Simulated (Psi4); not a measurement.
# M06-2X/cc-pVDZ run of BSiN2H5 (SMILES N[SiH]1BN1)

Aim: the energy change on altering one bond length of BSiN2H5 at M06-2X/cc-pVDZ, from 2 runs. 

The results are computed with Psi4 1.11.

**1. The system as given**

The species is BSiN2H5 (9 atoms), meant as a singlet with charge 0. SMILES: `N[SiH]1BN1`. Geometry: relaxed at PBE0-D4/def2-TZVP. This is one conformer, not always the lowest.

Bond lengths: N1–Si2 1.702 Å, Si2–B3 1.914 Å, Si2–N4 1.755 Å, B3–N4 1.389 Å, N1–H5 1.006 Å, N1–H6 1.005 Å, Si2–H7 1.482 Å, B3–H8 1.190 Å, N4–H9 1.011 Å. Some angles: N1–Si2–B3 127.2°, N1–Si2–N4 121.8°, B3–Si2–N4 44.2°, Si2–B3–N4 61.8°, Si2–N4–B3 74.0°, N1–Si2–H7 105.5°, B3–Si2–H7 127.1°, N4–Si2–H7 113.4°, Si2–N1–H5 122.6°, Si2–N1–H6 123.2°.

**2. Energy and forces at M06-2X/cc-pVDZ**

File run.py:

```python
import psi4

psi4.set_memory(2200000000)
psi4.set_num_threads(1)
psi4.set_output_file('output.dat', False)

molecule = psi4.geometry("""
N
Si 1 1.70207
B 2 1.914206 1 127.23337
N 3 1.389339 2 61.77956 1 99.73395
H 1 1.00553 2 122.55607 4 -107.4643
H 1 1.005143 5 112.85974 2 -166.95653
H 2 1.482017 1 105.47236 6 -170.86196
H 3 1.190185 4 134.38438 2 178.29311
H 4 1.010714 3 135.16131 8 -0.87641
symmetry c1
""")

psi4.set_options(dict(puream=True, e_convergence=1e-09, d_convergence=1e-08, scf_type='pk', dft_radial_points=99, dft_spherical_points=590))

e_tot = psi4.gradient('m06-2x/cc-pVDZ')
print('gradient / Eh bohr^-1')
print(e_tot.np.round(6))
```

Command:

```
$ python run.py
```

output.dat (excerpt; [...] marks lines left out):

```text
[...]
  Running in c1 symmetry.
[...]
  Nuclear repulsion =  149.962672959193327
[...]
  Multiplicity = 1
[...]
  Nalpha       = 19
  Nbeta        = 19
[...]
    Number of basis functions: 85
[...]
   @RKS iter   1:  -426.51979307616625   -2.25282e-01   9.25080e-03 DIIS/ADIIS
[...]
   @RKS iter  12:  -426.80098145689880   -1.36424e-12   3.48942e-09 DIIS
[...]
    Orbital Energies [Eh]
    ---------------------
    Doubly Occupied:
       1A    -67.032223     2A    -14.746883     3A    -14.733265
       4A     -7.040724     5A     -5.558556     6A     -3.868504
       7A     -3.866722     8A     -3.865805     9A     -0.965747
      10A     -0.940352    11A     -0.648256    12A     -0.568893
      13A     -0.552665    14A     -0.495560    15A     -0.441298
      16A     -0.401333    17A     -0.355093    18A     -0.334136
      19A     -0.274209
[...]
  @RKS Final Energy:  -426.80098145689880
   => Energetics <=
    Nuclear Repulsion Energy =            149.9626729591933270
    One-Electron Energy =                -884.2289254730795847
    Two-Electron Energy =                 326.9260883292296285
    DFT Exchange-Correlation Energy =     -19.4608172722421813
    Empirical Dispersion Energy =           0.0000000000000000
    VV10 Nonlocal Energy =                  0.0000000000000000
    Total Energy =                       -426.8009814568987963
[...]
 Multipole Moments:
 ------------------------------------------------------------------------------------
     Multipole            Electronic (a.u.)      Nuclear  (a.u.)        Total (a.u.)
 ------------------------------------------------------------------------------------
 L = 1.  Multiply by 2.5417464519 to convert [e a0] to [Debye]
 Dipole X            :         -0.2022354            0.8197576            0.6175222
 Dipole Y            :         -0.9910609            1.1019657            0.1109048
 Dipole Z            :          1.6076433           -2.1668282           -0.5591849
 Magnitude           :                                                    0.8404293
[...]
  -Total Gradient:
     Atom            X                  Y                   Z
    ------   -----------------  -----------------  -----------------
       1        0.002148757386    -0.000511168057     0.004868560401
       2        0.009989481152    -0.008481381241    -0.002688984136
       3       -0.000463632234     0.002842991766    -0.002209529261
       4       -0.005251682314     0.004364835270    -0.004185650295
       5       -0.002685756693    -0.005393463534     0.003819618868
       6        0.000338495349     0.005842622094     0.003907549965
       7        0.000300205074    -0.001582464808    -0.000542358921
       8        0.000871852883     0.001440451044    -0.001056694891
       9       -0.005386844124     0.001541215896    -0.002221803854
[...]
```

On the terminal:

```text
gradient / Eh bohr^-1
[[ 0.002149 -0.000511  0.004869]
 [ 0.009989 -0.008481 -0.002689]
 [-0.000464  0.002843 -0.00221 ]
 [-0.005252  0.004365 -0.004186]
 [-0.002686 -0.005393  0.00382 ]
 [ 0.000338  0.005843  0.003908]
 [ 0.0003   -0.001582 -0.000542]
 [ 0.000872  0.00144  -0.001057]
 [-0.005387  0.001541 -0.002222]]
```

Run time: 76 s. Hardware: 1 thread of Intel Xeon Platinum 8259CL at 2.50GHz (Skylake/Cascade Lake), shared host; peak memory 1.3 GiB.

**3. The distorted shape at the same level**

File input.inp:

```
memory 2200 MB

molecule system {
  N     -2.05252225     4.33578006     0.11725940
  Si     0.48925009     0.33164693     1.00249971
  B     -0.44200694    -3.07231673     0.20824782
  N      1.22926684    -1.83605790    -1.39537377
  H     -1.26545132     6.06525741     0.10724385
  H     -3.79862919     4.31537102    -0.63012729
  H      2.72347329     1.17333095     2.46647054
  H     -1.40085398    -5.10679588     0.21618467
  H      2.14294943    -2.28959217    -3.01014474
  units au
  symmetry c1
}

set {
  basis                cc-pVDZ
  reference            rks
  puream               true
  e_convergence        1e-09
  d_convergence        1e-08
  scf_type             pk
  dft_radial_points    99
  dft_spherical_points 590
}

e_tot, wfn = gradient('m06-2x', return_wfn=True)
oeprop(wfn, 'MULLIKEN_CHARGES', 'MAYER_INDICES', 'DIPOLE', title='M06-2X')
```

Command:

```
$ psi4 -n 1 input.inp input.out
```

input.out (excerpt; [...] marks lines left out):

```text
[...]
  Running in c1 symmetry.
[...]
  Nuclear repulsion =  134.061429663950577
[...]
  Multiplicity = 1
[...]
  Nalpha       = 19
  Nbeta        = 19
[...]
    Number of basis functions: 85
[...]
   @RKS iter   1:  -426.33841213544883   -5.33646e-01   9.89121e-03 DIIS/ADIIS
[...]
   @RKS iter  14:  -426.67752650953531   -3.46745e-12   6.36262e-09 DIIS
[...]
  @RKS Final Energy:  -426.67752650953531
   => Energetics <=
    Nuclear Repulsion Energy =            134.0614296639505767
    One-Electron Energy =                -851.9630283311546464
    Two-Electron Energy =                 310.6041774516880309
    DFT Exchange-Correlation Energy =     -19.3801052940192555
    Empirical Dispersion Energy =           0.0000000000000000
    VV10 Nonlocal Energy =                  0.0000000000000000
    Total Energy =                       -426.6775265095353120
[...]
  -Total Gradient:
     Atom            X                  Y                   Z
    ------   -----------------  -----------------  -----------------
       1       -0.039046136280     0.065200993651    -0.030168656334
       2        0.039712458056    -0.066560124740     0.009222387638
       3        0.004401990375     0.005791672030     0.006979126608
       4        0.001708678007    -0.001724665334    -0.001394676474
       5       -0.011982634169    -0.003815051113     0.004009967830
       6        0.005599924646     0.008677957154     0.008040784462
       7        0.001732097051    -0.007627114895     0.001516609348
       8        0.001081130494    -0.000676096715    -0.002580094407
       9       -0.003315401839     0.000850066010     0.004544102700
[...]
 Multipole Moments:
 ------------------------------------------------------------------------------------
     Multipole            Electronic (a.u.)      Nuclear  (a.u.)        Total (a.u.)
 ------------------------------------------------------------------------------------
 L = 1.  Multiply by 2.5417464519 to convert [e a0] to [Debye]
 Dipole X            :          1.1925452           -0.4440953            0.7484499
 Dipole Y            :         -3.9623227            3.2094405           -0.7528821
 Dipole Z            :          0.3729505           -0.8325526           -0.4596021
 Magnitude           :                                                    1.1568245
[...]
```

It took 79 s on 1 thread of Intel Xeon Platinum 8259CL at 2.50GHz (Skylake/Cascade Lake), shared host; peak memory 1.3 GiB.

**4. Summary of results**

Level: M06-2X/cc-pVDZ.

```
                                                          quantity          value
                                         first shape: total energy  -426.80098 Eh
                                        first shape: dipole moment         2.14 D
                                          first shape: HOMO energy       -7.46 eV
                                          first shape: LUMO energy        1.14 eV
                                        first shape: HOMO–LUMO gap        8.61 eV
                             first shape: largest force on an atom     0.688 eV/Å
                                     distorted shape: total energy  -426.67753 Eh
                                    distorted shape: dipole moment         2.94 D
                                      distorted shape: HOMO energy       -6.48 eV
                                      distorted shape: LUMO energy       -0.61 eV
                                    distorted shape: HOMO–LUMO gap        5.86 eV
                         distorted shape: largest force on an atom     4.205 eV/Å
energy change with the N1–Si2 bond stretched from 1.702 to 2.553 Å       3.359 eV
```

**Reading.** With the N1–Si2 bond stretched from 1.702 to 2.553 Å the energy rises by 3.36 eV (77 kcal/mol). The first shape isn't relaxed at this level, so the change isn't measured from a minimum. The largest force (first shape) is 0.69 eV/Å: the shape isn't a stationary point for this species at this level.
